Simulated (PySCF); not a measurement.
# BeCl2 (SMILES [Cl][Be][Cl]): levels of theory compared

We compute a comparison of 6 runs (B2PLYP/STO-3G, PBE/STO-3G, r2SCAN/STO-3G, BCCD(T)/STO-3G, CCSDT/STO-3G, FCI/STO-3G) of BeCl2. 

Program for the calculation: PySCF 2.14.0.

2 further runs of the same task are left out: 2 set aside as unsound or not needed.

## Step 1: The molecule

BeCl2 has 3 atoms, charge 0, and is taken as a singlet. As SMILES, `[Cl][Be][Cl]`. The shape comes from GFN2-xTB, which is rough for such elements, and wasn't checked as a minimum.

Bond lengths: Be1–Cl2 1.762 Å, Be1–Cl3 1.761 Å. Angles: Cl2–Be1–Cl3 180.0°.

## Step 2: The energy at B2PLYP/STO-3G (run 1)

File calc.py:

```python
from pyscf import gto, dft, mp

molecule = gto.M(
    atom='''
Be     0.000220     0.000130    -0.000220
Cl    -0.016390    -0.020190     1.761270
Cl     0.016170     0.020060    -1.761060
''',
    max_memory=1860,
    basis='sto-3g',
    spin=0,
    verbose=3,
)

mf = dft.RKS(molecule, xc='0.53*HF + 0.47*B88, 0.73*LYP')
mf.conv_tol = 1e-10
mf.grids.level = 5
mf.kernel()
if not mf.converged:
    mf = mf.newton().run(mf.mo_coeff, mf.mo_occ)

pt = mp.MP2(mf, frozen=10).run()
e_final = mf.e_tot + 0.27 * pt.e_corr
print('PT2 part  %.8f' % (0.27 * pt.e_corr))
print('E = %.10f Eh' % e_final)
```

Command:

```bash
$ OMP_NUM_THREADS=1 python calc.py
```

The program printed:

```text
converged SCF energy = -924.730829056203
E(RMP2) = -924.781853437688  E_corr = -0.0510243814847619
E(SCS-RMP2) = -924.781206059236  E_corr = -0.0503770030331406
PT2 part  -0.01377658
E = -924.7446056392 Eh
```

It took 1.9 s on 1 thread of Intel Xeon Platinum 8488C (Sapphire Rapids), shared host; peak memory 0.21 GiB.

## Step 3: A single-point energy at PBE/STO-3G (run 2)

File run.py:

```python
from pyscf import gto, dft

system = gto.Mole()
system.atom = '''
Be   0.000220   0.000130  -0.000220
Cl  -0.016390  -0.020190   1.761270
Cl   0.016170   0.020060  -1.761060
'''
system.spin = 0
system.max_memory = 1860
system.charge = 0
system.verbose = 3
system.basis = 'sto-3g'
system.build()

mf = dft.RKS(system, xc='pbe')
mf.conv_tol = 1e-10
mf.grids.level = 5
mf.kernel()
if not mf.converged:
    mf = mf.newton().run(mf.mo_coeff, mf.mo_occ)

e_tot = mf.e_tot
print(f'total energy: {e_tot:.8f} hartree')
```

Command:

```bash
$ OMP_NUM_THREADS=1 python run.py
```

The program printed:

```text
converged SCF energy = -924.652772934068
total energy: -924.65277293 hartree
```

Wall time 2.1 s (1 thread of Intel Xeon Platinum 8488C (Sapphire Rapids), shared host); peak memory 0.2 GiB.

Run 3 isn't shown in full; the table further down has it.

## Step 4: The energy at BCCD(T)/STO-3G (run 4)

File run.py:

```python
from pyscf import gto, scf, cc
from pyscf.cc.bccd import bccd_kernel_

mol = gto.Mole()
mol.atom = '''
Be       0.000220       0.000130      -0.000220
Cl      -0.016390      -0.020190       1.761270
Cl       0.016170       0.020060      -1.761060
'''
mol.max_memory = 1860
mol.verbose = 3
mol.basis = 'sto-3g'
mol.charge = 0
mol.build()

mf = scf.RHF(mol)
mf.conv_tol = 1e-10
mf.kernel()
if not mf.converged:
    mf = mf.newton().run(mf.mo_coeff, mf.mo_occ)

mycc = cc.CCSD(mf, frozen=10).run()
mycc = bccd_kernel_(mycc, diis=True)
e_t = mycc.ccsd_t()
e_tot = mycc.e_tot + e_t
print('Final energy', e_tot)
```

Command:

```bash
$ OMP_NUM_THREADS=1 python run.py
```

The program printed:

```text
converged SCF energy = -923.770097686195
E(CCSD) = -923.8120798564451  E_corr = -0.04198217024966051
BCCD loop starts.

******** <class 'pyscf.cc.ccsd.CCSD'> ********
CC2 = 0
CCSD nocc = 9, nmo = 13
frozen orbitals 10
max_cycle = 50
direct = 0
conv_tol = 1e-07
conv_tol_normt = 1e-05
diis_space = 6
diis_start_cycle = 0
diis_start_energy_diff = 1e+09
Init E_corr(CCSD) = -0.0408475862769223
cycle = 1  E_corr(CCSD) = -0.0478826233125311  dE = -0.00703503704  norm(t1,t2) = 0.0528384
cycle = 2  E_corr(CCSD) = -0.0454723856612152  dE = 0.00241023765  norm(t1,t2) = 0.0102223
cycle = 3  E_corr(CCSD) = -0.0456708011168578  dE = -0.000198415456  norm(t1,t2) = 0.00507932
cycle = 4  E_corr(CCSD) = -0.0454441200013267  dE = 0.000226681116  norm(t1,t2) = 0.00185802
cycle = 5  E_corr(CCSD) = -0.0454415846054973  dE = 2.53539583e-06  norm(t1,t2) = 0.000246398
cycle = 6  E_corr(CCSD) = -0.0454425708249787  dE = -9.86219481e-07  norm(t1,t2) = 5.25794e-05
cycle = 7  E_corr(CCSD) = -0.0454432222547703  dE = -6.51429792e-07  norm(t1,t2) = 1.43365e-05
cycle = 8  E_corr(CCSD) = -0.045443149571265  dE = 7.26835054e-08  norm(t1,t2) = 2.18145e-06
CCSD converged
E(CCSD) = -923.811218593313  E_corr = -0.04544314957126497
BCC iter:    0  E:    -923.811218593313  dE:    8.613e-04  |t1|:    8.807e-03

******** <class 'pyscf.cc.ccsd.CCSD'> ********
CC2 = 0
CCSD nocc = 9, nmo = 13
frozen orbitals 10
max_cycle = 50
direct = 0
conv_tol = 1e-07
conv_tol_normt = 1e-05
diis_space = 6
diis_start_cycle = 0
diis_start_energy_diff = 1e+09
Init E_corr(CCSD) = -0.0448628650435325
cycle = 1  E_corr(CCSD) = -0.0440635658885167  dE = 0.000799299155  norm(t1,t2) = 0.00791672
cycle = 2  E_corr(CCSD) = -0.0443815577191563  dE = -0.000317991831  norm(t1,t2) = 0.00135441
cycle = 3  E_corr(CCSD) = -0.0443704864783925  dE = 1.10712408e-05  norm(t1,t2) = 0.000562445
cycle = 4  E_corr(CCSD) = -0.0444017852177475  dE = -3.12987394e-05  norm(t1,t2) = 0.000157252
cycle = 5  E_corr(CCSD) = -0.0444035960164641  dE = -1.81079872e-06  norm(t1,t2) = 2.76436e-05
cycle = 6  E_corr(CCSD) = -0.0444036678423115  dE = -7.18258474e-08  norm(t1,t2) = 5.66797e-06
CCSD converged
E(CCSD) = -923.8113444596352  E_corr = -0.04440366784231146
BCC iter:    1  E:    -923.811344459635  dE:   -1.259e-04  |t1|:    3.018e-04

******** <class 'pyscf.cc.ccsd.CCSD'> ********
CC2 = 0
CCSD nocc = 9, nmo = 13
frozen orbitals 10
max_cycle = 50
direct = 0
conv_tol = 1e-07
conv_tol_normt = 1e-05
diis_space = 6
diis_start_cycle = 0
diis_start_energy_diff = 1e+09
Init E_corr(CCSD) = -0.0444190130410968
cycle = 1  E_corr(CCSD) = -0.0444469630716312  dE = -2.79500305e-05  norm(t1,t2) = 0.000259071
cycle = 2  E_corr(CCSD) = -0.0444360211829243  dE = 1.09418887e-05  norm(t1,t2) = 4.63777e-05
cycle = 3  E_corr(CCSD) = -0.0444365077524247  dE = -4.865695e-07  norm(t1,t2) = 2.14847e-05
cycle = 4  E_corr(CCSD) = -0.0444353817610725  dE = 1.12599135e-06  norm(t1,t2) = 7.09876e-06
cycle = 5  E_corr(CCSD) = -0.0444353583452935  dE = 2.3415779e-08  norm(t1,t2) = 1.20122e-06
CCSD converged
E(CCSD) = -923.8113401669862  E_corr = -0.04443535834529347
BCC iter:    2  E:    -923.811340166986  dE:    4.293e-06  |t1|:    2.415e-06
CCSD(T) correction = -0.00358789163155624
Final energy -923.8149280586176
```

Run time: 0.72 s. Hardware: 1 thread of Intel Xeon Platinum 8488C (Sapphire Rapids), shared host; peak memory 0.1 GiB.

Run 5 isn't shown in full; the table further down has it.

## Step 5: The energy at FCI/STO-3G (run 6)

File calc.py:

```python
from pyscf import gto, mcscf
from pyscf import fci

mol = gto.Mole()
mol.atom = [
    ('Be', (0.000220, 0.000130, -0.000220)),
    ('Cl', (-0.016390, -0.020190, 1.761270)),
    ('Cl', (0.016170, 0.020060, -1.761060)),
]
mol.verbose = 4
mol.basis = 'sto-3g'
mol.max_memory = 1860
mol.charge = 0
mol.build()

mf = mol.RHF()
mf.conv_tol = 1e-10
mf.kernel()
if not mf.converged:
    mf = mf.newton().run(mf.mo_coeff, mf.mo_occ)

cas = mcscf.CASCI(mf, mf.mo_coeff.shape[-1] - 10, (mol.nelec[0] - 10, mol.nelec[1] - 10))  # full CI above the frozen core
cas.fcisolver = fci.direct_spin0.FCI(mol)  # even spin states alone
cas.kernel()
print('<S^2> = %.4f' % cas.fcisolver.spin_square(cas.ci, cas.ncas, cas.nelecas)[0])
energy = cas.e_tot
print('E(%s) = %.9f' % ('FCI', energy))
```

Command:

```bash
$ OMP_NUM_THREADS=1 python calc.py
```

The program printed:

```text
PySCF version 2.14.0

[INPUT] num. atoms = 3
[INPUT] num. electrons = 38
[INPUT] charge = 0
[INPUT] spin (= nelec alpha-beta = 2S) = 0
[INPUT] symmetry False subgroup None
[INPUT] Mole.unit = angstrom
[INPUT] Symbol           X                Y                Z      unit          X                Y                Z       unit  Magmom
[INPUT]  1 Be     0.000220000000   0.000130000000  -0.000220000000 AA    0.000415739747   0.000245664396  -0.000415739747 Bohr   0.0
[INPUT]  2 Cl    -0.016390000000  -0.020190000000   1.761270000000 AA   -0.030972611182  -0.038153570455   3.328317931413 Bohr   0.0
[INPUT]  3 Cl     0.016170000000   0.020060000000  -1.761060000000 AA    0.030556871434   0.037907906059  -3.327921088927 Bohr   0.0

nuclear repulsion = 84.2727275212717
number of shells = 13
number of NR pGTOs = 69
number of NR cGTOs = 23
basis = sto-3g
ecp = {}

******** <class 'pyscf.scf.hf.RHF'> ********
method = RHF
initial guess = minao
damping factor = 0
level_shift factor = 0
DIIS = <class 'pyscf.scf.diis.CDIIS'>
diis_start_cycle = 1
diis_space = 8
diis_damp = 0
SCF conv_tol = 1e-10
SCF conv_tol_grad = None
SCF max_cycles = 50
direct_scf = True
direct_scf_tol = 1e-13
Set gradient conv threshold to 1e-05
Initial guess from minao.
init E= -923.400412549265
  HOMO = -0.491624884323959  LUMO = 0.110580641558706  gap/eV = 16.38685
cycle= 1 E= -923.719751711855  delta_E= -0.319  |g|= 0.312  |ddm|= 2.34
  HOMO = -0.406233282447716  LUMO = 0.171661777207349  gap/eV = 15.72533
cycle= 2 E= -923.768297169686  delta_E= -0.0485  |g|= 0.0536  |ddm|= 0.788
  HOMO = -0.422596665502956  LUMO = 0.216251552701306  gap/eV = 17.38395
cycle= 3 E= -923.769947878291  delta_E= -0.00165  |g|= 0.0132  |ddm|= 0.134
  HOMO = -0.41918639944539  LUMO = 0.214213996266179  gap/eV = 17.23570
cycle= 4 E= -923.770092663292  delta_E= -0.000145  |g|= 0.00232  |ddm|= 0.0444
  HOMO = -0.419074957754092  LUMO = 0.214091772059574  gap/eV = 17.22934
cycle= 5 E= -923.770097610419  delta_E= -4.95e-06  |g|= 0.00028  |ddm|= 0.00971
  HOMO = -0.419082018237842  LUMO = 0.214159427720257  gap/eV = 17.23138
cycle= 6 E= -923.770097685706  delta_E= -7.53e-08  |g|= 3.24e-05  |ddm|= 0.00114
  HOMO = -0.419080459306382  LUMO = 0.214155252169055  gap/eV = 17.23122
cycle= 7 E= -923.770097686193  delta_E= -4.87e-10  |g|= 1.83e-06  |ddm|= 7.24e-05
  HOMO = -0.41908010194341  LUMO = 0.214155378848514  gap/eV = 17.23122
cycle= 8 E= -923.770097686195  delta_E= -1.48e-12  |g|= 7.47e-08  |ddm|= 4.67e-06
  HOMO = -0.419080095130241  LUMO = 0.214155403972177  gap/eV = 17.23122
Extra cycle  E= -923.770097686195  delta_E= -5.68e-13  |g|= 1.64e-08  |ddm|= 1.83e-07
converged SCF energy = -923.770097686195

******** <class 'pyscf.mcscf.casci.CASCI'> ********
CAS (9e+9e, 13o), ncore = 10, nvir = 0
natorb = False
canonicalization = True
sorting_mo_energy = False
******** <class 'pyscf.fci.direct_spin0.FCISolver'> ********
max. cycles = 100
conv_tol = 1e-10
davidson only = False
linear dependence = 1e-14
level shift = 0.001
max iter space = 12
nroots = 1
pspace_size = 400
spin = None
Density matrix diagonal elements [1.99991233 1.99772423 1.99772406 1.98491859 1.98562386 1.98711259
 1.98711259 1.99117185 1.99117185 0.02218025 0.02218024 0.02210464
 0.0110629 ]
CASCI converged
CASCI E = -923.815113107083  E(CI) = -67.8781694561937  S^2 = 0.0000000
<S^2> = 0.0000
E(FCI) = -923.815113107
```

Run time: 3.6 s. Hardware: 1 thread of Intel Xeon Platinum 8488C (Sapphire Rapids), shared host; peak memory 0.23 GiB.

## Step 6: Overview of the runs

```tsv
run	level	frozen core orbitals	integration grid	energy (Eh)	dipole moment (D) of the reference	HOMO energy (eV)	LUMO energy (eV)	wall time
1	B2PLYP/STO-3G	10	5	-924.744606	0.00	-9.30	3.31	1.9 s
2	PBE/STO-3G	–	5	-924.652773	0.00	-6.72	0.88	2.1 s
3	r2SCAN/STO-3G	–	5	-925.071679	0.00	-7.05	1.41	2.9 s
4	BCCD(T)/STO-3G	10	–	-923.814928	–	–	–	0.72 s
5	CCSDT/STO-3G	10	–	-923.815218	0.00	-11.40	5.83	1 s
6	FCI/STO-3G	10	–	-923.815113	0.00	-11.40	5.83	3.6 s
```

## Step 7: Summary of results

```
                                           quantity          value
                                run 6: total energy  -923.81511 Eh
        run 6: dipole moment (Hartree–Fock density)         0.00 D
         run 6: HOMO energy (Hartree–Fock orbitals)      -11.40 eV
         run 6: LUMO energy (Hartree–Fock orbitals)        5.83 eV
       run 6: HOMO–LUMO gap (Hartree–Fock orbitals)       17.23 eV
run 6: correlation energy (10 core orbitals frozen)      -45.0 mEh
```

What this shows: Against full CI in this basis: BCCD(T) +0.2 mEh; CCSDT -0.1 mEh. Over runs 1, 2, 3 the HOMO–LUMO gap runs from 7.61 eV (PBE/STO-3G) to 12.61 eV (B2PLYP/STO-3G). A double hybrid's value is that of its SCF part. Totals of different functionals can't be ranked against each other. In runs 1, 2, 3, 4, 5, 6 the basis is minimal, so the values are rough. All runs together took 12 s, the longest 3.6 s.
